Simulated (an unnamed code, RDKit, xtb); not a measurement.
# Isomers of C6H10BF, a sample narrowed down, part 2 of 2

A sample of isomers of C6H10BF is drawn. Aim: find which of them has the lowest free energy at 298.15 K, then its properties. The sample is small against all isomers, and the most stable one of this formula need not be in it.

xtb, the unnamed code and PySCF; isolated molecules.

## 6. The relaxed candidates

```
label     spin  r2SCAN-D4/def2-SVP (kcal/mol)  PBE0-D3(BJ)/def2-SVP, relaxed (kcal/mol)  time
c400a  singlet                            0.0                                       0.0  54 s
c123c  singlet                           15.8                                      11.8  62 s
c095b  singlet                           12.7                                      12.2  47 s
c032b  singlet                           18.7                                      18.4  39 s
```

c400a: Some bond lengths: C1–C2 1.348 Å, C2–C3 1.502 Å, C2–C4 1.463 Å, C4–C5 1.361 Å, C5–C6 1.506 Å, C5–B7 1.545 Å, B7–F8 1.330 Å, C1–H9 1.093 Å, C1–H10 1.093 Å, C3–H11 1.100 Å, C3–H12 1.100 Å, C3–H13 1.099 Å, C4–H14 1.097 Å, C6–H15 1.099 Å, C6–H16 1.100 Å, C6–H17 1.100 Å. Some angles: C1–C2–C3 120.7°, C1–C2–C4 117.5°, C3–C2–C4 121.8°, C2–C4–C5 132.0°, C4–C5–C6 127.0°, C4–C5–B7 113.7°, C6–C5–B7 119.3°, C5–B7–F8 120.2°, C2–C1–H9 121.6°, C2–C1–H10 121.2°.

c123c: Some bond lengths: C1–C2 1.334 Å, C2–C3 1.493 Å, C3–C4 1.550 Å, C4–C5 1.537 Å, C3–C6 1.580 Å, C5–C6 1.544 Å, C6–B7 1.561 Å, B7–F8 1.328 Å, C1–H9 1.095 Å, C1–H10 1.093 Å, C2–H11 1.099 Å, C3–H12 1.101 Å, C4–H13 1.101 Å, C4–H14 1.100 Å, C5–H15 1.100 Å, C5–H16 1.101 Å. Some angles: C1–C2–C3 125.3°, C2–C3–C4 113.8°, C2–C3–C6 113.8°, C4–C3–C6 87.6°, C3–C4–C5 90.0°, C4–C5–C6 89.4°, C3–C6–C5 88.6°, C3–C6–B7 114.3°, C5–C6–B7 122.0°, C6–B7–F8 120.1°.

c095b: Some bond lengths: C1–C2 1.212 Å, C2–C3 1.451 Å, C4–C5 1.538 Å, C5–C6 1.521 Å, C3–B7 1.586 Å, C4–B7 1.562 Å, B7–F8 1.335 Å, C1–H9 1.074 Å, C3–H10 1.105 Å, C3–H11 1.107 Å, C4–H12 1.103 Å, C4–H13 1.105 Å, C5–H14 1.104 Å, C5–H15 1.103 Å, C6–H16 1.101 Å, C6–H17 1.102 Å. Some angles: C1–C2–C3 178.4°, C2–C3–B7 116.2°, C4–C5–C6 113.0°, C5–C4–B7 111.4°, C3–B7–C4 125.3°, C3–B7–F8 114.7°, C4–B7–F8 120.0°, C2–C1–H9 179.4°, C2–C3–H10 110.8°, C2–C3–H11 110.4°.

c032b: Some bond lengths: C1–C2 1.500 Å, C2–C3 1.311 Å, C3–C4 1.311 Å, C4–C5 1.505 Å, C5–C6 1.528 Å, C6–B7 1.560 Å, B7–F8 1.326 Å, C1–H9 1.099 Å, C1–H10 1.102 Å, C1–H11 1.102 Å, C2–H12 1.099 Å, C4–H13 1.100 Å, C5–H14 1.101 Å, C5–H15 1.104 Å, C6–H16 1.107 Å, C6–H17 1.109 Å. Some angles: C1–C2–C3 125.3°, C2–C3–C4 179.5°, C3–C4–C5 125.2°, C4–C5–C6 112.9°, C5–C6–B7 117.3°, C6–B7–F8 120.7°, C1–C2–H12 116.9°, C3–C2–H12 117.7°, C2–C1–H9 111.4°, C2–C1–H10 110.9°.

## 7. Vibrations and thermal terms

The lowest few in one piece go on as finalists (c032b drops out). In this search the thermal terms come from GFN2-xTB at its own nearest minimum. The first, c400a:

Input file start.xyz:

```xyz
18
c400a
C     -0.273789    -0.736856    -1.709657
C      0.175909    -0.852607    -0.443988
C      0.653656    -2.175496     0.082238
C      0.179301     0.352605     0.385313
C      0.559699     0.570053     1.674315
C      1.111349    -0.445671     2.640173
B      0.382640     2.034032     2.136811
F      0.715189     2.390597     3.374514
H     -0.304578    -1.594674    -2.386532
H     -0.623431     0.222334    -2.100929
H      0.063414    -2.500038     0.951693
H      1.703340    -2.124400     0.406662
H      0.574437    -2.951754    -0.690971
H     -0.197419     1.235061    -0.146183
H      1.322019     0.027600     3.609010
H      2.051485    -0.893532     2.284318
H      0.408156    -1.271470     2.825895
H     -0.055744     2.903111     1.412788
```

The run is started by

```console
$ xtb start.xyz --gfn 2 --ohess tight
```

Log, shortened:

```text
* xtb version 6.7.1
[...]
          :  # basis functions                  42          :
[...]
          :  # electrons                        44          :
[...]
          :  Hamiltonian                  GFN2-xTB          :
[...]
          :  net charge                          0          :
          :  unpaired electrons                  0          :
[...]
   *** convergence criteria satisfied after 12 iterations ***
[...]
   *** GEOMETRY OPTIMIZATION CONVERGED AFTER 8 ITERATIONS ***
[...]
   *** convergence criteria satisfied after 3 iterations ***
[...]
         ::                     SUMMARY                     ::
         :::::::::::::::::::::::::::::::::::::::::::::::::::::
         :: total energy             -23.905728717874 Eh    ::
         :: gradient norm              0.000142563546 Eh/a0 ::
         :: HOMO-LUMO gap              2.749093817261 eV    ::
         ::.................................................::
         :: SCC energy               -24.247955977759 Eh    ::
         :: -> isotropic ES            0.036557560581 Eh    ::
         :: -> anisotropic ES          0.005064715338 Eh    ::
         :: -> anisotropic XC          0.010205146504 Eh    ::
         :: -> dispersion             -0.011783549825 Eh    ::
         :: repulsion energy           0.342227259884 Eh    ::
         :: add. restraining           0.000000000000 Eh    ::
         :: total charge              -0.000000000000 e     ::
         :::::::::::::::::::::::::::::::::::::::::::::::::::::
[...]
        22        2.0000           -0.3823536             -10.4044 (HOMO)
        23                         -0.2813263              -7.6553 (LUMO)
[...]
molecular dipole:
                 x           y           z       tot (Debye)
 q only:       -0.028      -0.670      -0.539
   full:       -0.001      -0.729      -0.499       2.247
molecular quadrupole (traceless):
[...]
          | TOTAL ENERGY              -23.905728717870 Eh   |
          | TOTAL ENTHALPY            -23.750547095114 Eh   |
          | TOTAL FREE ENERGY         -23.796180466236 Eh   |
          | GRADIENT NORM               0.000142477947 Eh/α |
[...]
```

## 8. Thermal terms of the finalists

As xtb prints them, at 298.15 K, with its own treatment of low modes:

```
label                 SMILES     spin  lowest mode (cm⁻¹)  zero-point (kcal/mol)  G − E (kcal/mol)
c400a       C=C(C)/C=C(\C)BF  singlet                  22                   90.6              68.7
c123c  C=C[C@@H]1CC[C@@H]1BF  singlet                  32                   91.8              70.4
c095b            C#CCB(F)CCC  singlet                  26                   90.8              68.3
```

## 9. Last filter: a higher level

Single points at CCSD(T)/def2-SVP + MP2/def2-TZVPP - MP2/def2-SVP on the refined geometries decide the order.

c400a, CCSD(T)/def2-SVP:

Input file input.yaml:

```yaml
crystal:
  periodic: [false, false, false]
  atoms:
    - {symbol: C, position_ang: [-0.273789, -0.736856, -1.709657]}
    - {symbol: C, position_ang: [0.175909, -0.852607, -0.443988]}
    - {symbol: C, position_ang: [0.653656, -2.175496, 0.082238]}
    - {symbol: C, position_ang: [0.179301, 0.352605, 0.385313]}
    - {symbol: C, position_ang: [0.559699, 0.570053, 1.674315]}
    - {symbol: C, position_ang: [1.111349, -0.445671, 2.640173]}
    - {symbol: B, position_ang: [0.382640, 2.034032, 2.136811]}
    - {symbol: F, position_ang: [0.715189, 2.390597, 3.374514]}
    - {symbol: H, position_ang: [-0.304578, -1.594674, -2.386532]}
    - {symbol: H, position_ang: [-0.623431, 0.222334, -2.100929]}
    - {symbol: H, position_ang: [0.063414, -2.500038, 0.951693]}
    - {symbol: H, position_ang: [1.703340, -2.124400, 0.406662]}
    - {symbol: H, position_ang: [0.574437, -2.951754, -0.690971]}
    - {symbol: H, position_ang: [-0.197419, 1.235061, -0.146183]}
    - {symbol: H, position_ang: [1.322019, 0.027600, 3.609010]}
    - {symbol: H, position_ang: [2.051485, -0.893532, 2.284318]}
    - {symbol: H, position_ang: [0.408156, -1.271470, 2.825895]}
    - {symbol: H, position_ang: [-0.055744, 2.903111, 1.412788]}
basis:
  gaussian: {orbitals: def2-SVP}
correlation: {method: ccsd_t, frozen_orbitals: {C: 1, H: 0, B: 1, F: 1}}
```

The run is started by

```console
$ dft run input.yaml --threads 4 --pin off --max-ram 7830MiB --events-out events.jsonl --progress --plain --runs-dir runs
```

Log, shortened:

```text
Warning: RAYON_NUM_THREADS=4 ignored (pool sized by the plan → 4); use --threads N
Functional definition: HF
  name "HF"
[...]
1665 factors; integrals over basis functions are off by at most 1.4e-3 eV
[...]
mean field -9712.09650658 eV, -356.9129635214 hartree, gradient 2.1e-6 eV, S^2 0.000000; 0 other end points of the search recorded, 0 dependent functions left out; unrestricted orbitals would lower it
8 core orbitals not correlated: weight in the atoms' cores, before any rotation towards them, 1.000 or more for the frozen orbitals, at most 0.000 for the correlated occupied ones
reference -9712.09650658 eV, -356.9129635214 hartree; 22, 22 occupied and 132, 132 virtual orbitals, 1665 factors
second order -29.46792778 eV of doubles, -0.00000000 eV of singles
cycle   1  -30.48956071 eV  change    -1.0e0 eV  update   1.3e-1
[...]
cycle  10  -31.48318467 eV  change   -6.9e-6 eV  update   2.3e-5
perturbative correction -1.07421243 eV, -0.0394765789 hartree
Total energy: -9744.65390368 eV, -358.1094257968 hartree
```

It took 54 s on 4 threads of Arm Neoverse V2, shared host; peak memory 1.9 GiB.

## 10. c400a at MP2/def2-TZVPP

Input file input.yaml:

```yaml
crystal:
  periodic: [false, false, false]
  atoms:
    - symbol: C
      position_ang: [-0.273789, -0.736856, -1.709657]
    - symbol: C
      position_ang: [0.175909, -0.852607, -0.443988]
    - symbol: C
      position_ang: [0.653656, -2.175496, 0.082238]
    - symbol: C
      position_ang: [0.179301, 0.352605, 0.385313]
    - symbol: C
      position_ang: [0.559699, 0.570053, 1.674315]
    - symbol: C
      position_ang: [1.111349, -0.445671, 2.640173]
    - symbol: B
      position_ang: [0.382640, 2.034032, 2.136811]
    - symbol: F
      position_ang: [0.715189, 2.390597, 3.374514]
    - symbol: H
      position_ang: [-0.304578, -1.594674, -2.386532]
    - symbol: H
      position_ang: [-0.623431, 0.222334, -2.100929]
    - symbol: H
      position_ang: [0.063414, -2.500038, 0.951693]
    - symbol: H
      position_ang: [1.703340, -2.124400, 0.406662]
    - symbol: H
      position_ang: [0.574437, -2.951754, -0.690971]
    - symbol: H
      position_ang: [-0.197419, 1.235061, -0.146183]
    - symbol: H
      position_ang: [1.322019, 0.027600, 3.609010]
    - symbol: H
      position_ang: [2.051485, -0.893532, 2.284318]
    - symbol: H
      position_ang: [0.408156, -1.271470, 2.825895]
    - symbol: H
      position_ang: [-0.055744, 2.903111, 1.412788]
basis:
  gaussian:
    orbitals: def2-TZVPP
correlation:
  method: mp2
  frozen_orbitals: {C: 1, H: 0, B: 1, F: 1}
```

The run is started by

```console
$ dft run input.yaml --threads 4 --pin off --max-ram 7830MiB --events-out events.jsonl --progress --plain --runs-dir runs
```

Log:

```text
Warning: RAYON_NUM_THREADS=4 ignored (pool sized by the plan → 4); use --threads N
[... 2 set-up lines as earlier in the session ...]
  exchange = exact_x
  correlation = 0
2313 factors; integrals over basis functions are off by at most 1.2e-3 eV
mean field evaluation 1: about -9717.1695 eV, gradient 4.5e1 eV
mean field evaluation 2: about -9717.5134 eV, gradient 4.5e1 eV
mean field evaluation 4: about -9723.0315 eV, gradient 5.7e0 eV
mean field evaluation 8: about -9723.1269 eV, gradient 3.1e-1 eV
mean field -9723.12732242 eV, -357.3183385265 hartree, gradient 4.3e-6 eV, S^2 0.000000; 0 other end points of the search recorded, 0 dependent functions left out; unrestricted orbitals would lower it
mean field evaluation 16: about -9723.0887 eV, gradient 4.8e0 eV
8 core orbitals not correlated: weight in the atoms' cores, before any rotation towards them, 1.000 or more for the frozen orbitals, at most 0.000 for the correlated occupied ones
reference -9723.12732242 eV, -357.3183385265 hartree; 22, 22 occupied and 358, 358 virtual orbitals, 2313 factors
second order -36.42230723 eV of doubles, -0.00000000 eV of singles
Total energy: -9759.54962965 eV, -358.6568336292 hartree
```

Run time: 12 s. Hardware: 4 threads of Arm Neoverse V2, shared host; peak memory 1.6 GiB.

## 11. c123c at CCSD(T)/def2-SVP

Input file input.yaml:

```yaml
crystal:
  periodic: [false, false, false]
  atoms:
    - {symbol: C, position_ang: [-3.613367, 0.036270, 0.478474]}
    - {symbol: C, position_ang: [-2.313974, -0.189699, 0.681025]}
    - {symbol: C, position_ang: [-1.197809, 0.475173, -0.055336]}
    - {symbol: C, position_ang: [-0.088530, -0.501690, -0.522454]}
    - {symbol: C, position_ang: [0.775286, -0.095841, 0.682572]}
    - {symbol: C, position_ang: [-0.120726, 1.144156, 0.887802]}
    - {symbol: B, position_ang: [-0.662496, 1.550558, 2.294279]}
    - {symbol: F, position_ang: [-0.394670, 0.796061, 3.353654]}
    - {symbol: H, position_ang: [-3.955088, 0.752138, -0.276327]}
    - {symbol: H, position_ang: [-4.381511, -0.483854, 1.056425]}
    - {symbol: H, position_ang: [-2.017142, -0.919280, 1.447819]}
    - {symbol: H, position_ang: [-1.610366, 1.139843, -0.829436]}
    - {symbol: H, position_ang: [-0.376589, -1.559910, -0.618000]}
    - {symbol: H, position_ang: [0.350143, -0.174541, -1.476961]}
    - {symbol: H, position_ang: [1.843460, 0.087987, 0.495780]}
    - {symbol: H, position_ang: [0.696707, -0.804286, 1.521479]}
    - {symbol: H, position_ang: [0.284096, 2.029925, 0.370032]}
    - {symbol: H, position_ang: [-1.357863, 2.525095, 2.486778]}
basis:
  gaussian:
    orbitals: def2-SVP
correlation:
  method: ccsd_t
  frozen_orbitals: {C: 1, H: 0, B: 1, F: 1}
```

The run is started by

```console
$ dft run input.yaml --threads 4 --pin off --max-ram 7830MiB --events-out events.jsonl --progress --plain --runs-dir runs
```

Log, shortened:

```text
Warning: RAYON_NUM_THREADS=4 ignored (pool sized by the plan → 4); use --threads N
[... 2 set-up lines as earlier in the session ...]
[...]
1661 factors; integrals over basis functions are off by at most 1.5e-3 eV
[...]
mean field -9711.43508177 eV, -356.8886566078 hartree, gradient 1.7e-6 eV, S^2 0.000000; 0 other end points of the search recorded, 0 dependent functions left out
8 core orbitals not correlated: weight in the atoms' cores, before any rotation towards them, 1.000 or more for the frozen orbitals, at most 0.000 for the correlated occupied ones
reference -9711.43508177 eV, -356.8886566078 hartree; 22, 22 occupied and 132, 132 virtual orbitals, 1661 factors
second order -29.57761101 eV of doubles, -0.00000000 eV of singles
cycle   1  -30.64100212 eV  change    -1.1e0 eV  update   1.2e-1
[...]
cycle   9  -31.59898254 eV  change   -2.6e-6 eV  update   2.1e-5
perturbative correction -1.02526871 eV, -0.0376779303 hartree
Total energy: -9744.05933302 eV, -358.0875757277 hartree
```

Wall time 52 s (4 threads of Arm Neoverse V2, shared host); peak memory 1.9 GiB.

For c400a the log finds that unrestricted Hartree-Fock orbitals lie lower, a sign to watch the closed-shell reference there.

## 12. Putting it together

Energies in kcal/mol from c400a; G adds the thermal terms to the CCSD(T)/def2-SVP + MP2/def2-TZVPP - MP2/def2-SVP energy. The columns left of the relaxed level are at the tight-binding geometries.

```
label                 SMILES     spin  GFN2-xTB  HF/STO-3G  r2SCAN-D4/def2-SVP  PBE0-D3(BJ)/def2-SVP  HF/def2-SVP  MP2/def2-SVP  CCSD(T)/def2-SVP + MP2/def2-TZVPP - MP2/def2-SVP     G  share at equilibrium     T1
c400a       C=C(C)/C=C(\C)BF  singlet       0.0        0.0                 0.0                   0.0          0.0           0.0                                               0.0   0.0               100.0 %  0.012
c095b            C#CCB(F)CCC  singlet      15.4       -7.5                12.7                  12.2          8.3           8.1                                              10.5  10.1               < 0.1 %  0.011
c123c  C=C[C@@H]1CC[C@@H]1BF  singlet      -2.3      -12.7                15.8                  11.8         15.3          12.7                                              14.6  16.3               < 0.1 %  0.011
```

Lowest found: c400a, `C=C(C)/C=C(\C)BF`, a singlet. Some bond lengths: C1–C2 1.348 Å, C2–C3 1.502 Å, C2–C4 1.463 Å, C4–C5 1.361 Å, C5–C6 1.506 Å, C5–B7 1.545 Å, B7–F8 1.330 Å, C1–H9 1.093 Å, C1–H10 1.093 Å, C3–H11 1.100 Å, C3–H12 1.100 Å, C3–H13 1.099 Å, C4–H14 1.097 Å, C6–H15 1.099 Å, C6–H16 1.100 Å, C6–H17 1.100 Å. Some angles: C1–C2–C3 120.7°, C1–C2–C4 117.5°, C3–C2–C4 121.8°, C2–C4–C5 132.0°, C4–C5–C6 127.0°, C4–C5–B7 113.7°, C6–C5–B7 119.3°, C5–B7–F8 120.2°, C2–C1–H9 121.6°, C2–C1–H10 121.2°.

```xyz
18

C    -0.2738   -0.7369   -1.7097
C     0.1759   -0.8526   -0.4440
C     0.6537   -2.1755    0.0822
C     0.1793    0.3526    0.3853
C     0.5597    0.5701    1.6743
C     1.1113   -0.4457    2.6402
B     0.3826    2.0340    2.1368
F     0.7152    2.3906    3.3745
H    -0.3046   -1.5947   -2.3865
H    -0.6234    0.2223   -2.1009
H     0.0634   -2.5000    0.9517
H     1.7033   -2.1244    0.4067
H     0.5744   -2.9518   -0.6910
H    -0.1974    1.2351   -0.1462
H     1.3220    0.0276    3.6090
H     2.0515   -0.8935    2.2843
H     0.4082   -1.2715    2.8259
H    -0.0557    2.9031    1.4128
```

## 13. Results

This closing draws on all 2 parts.

| quantity | value |
| --- | --- |
| lowest structure found | C=C(C)/C=C(\C)BF, singlet |
| next finalist | C#CCB(F)CCC, singlet, 10.1 kcal/mol higher in G |
| share at equilibrium, among the finalists | 100.0 % |
| funnel | 45 starts, 38 minima at GFN2-xTB, 13 screening runs, 4 relaxed, 3 ranked |

What this shows: The search ends on `C=C(C)/C=C(\C)BF`. The margin of 10.1 kcal/mol over the next finalist is beyond the usual error of the last level; it says nothing of structures that weren't ranked. r2SCAN-D4/def2-SVP, PBE0-D3(BJ)/def2-SVP, HF/def2-SVP and MP2/def2-SVP already put its bonding pattern lowest among the structures in one piece; GFN2-xTB favours the singlet C=C[C@@H]1CC[C@@H]1BF; HF/STO-3G favours the singlet F[C@@H]1CB[C@H]2C[C@@H]1C2 (c502a, not a finalist). 4 minima inside the window were never screened. Lowest found is not proven lowest: the search is finite, and each finalist counts with one conformer. Only 14 drawn patterns were tried, so whole families of isomers are missing, and the result ranks this sample alone.
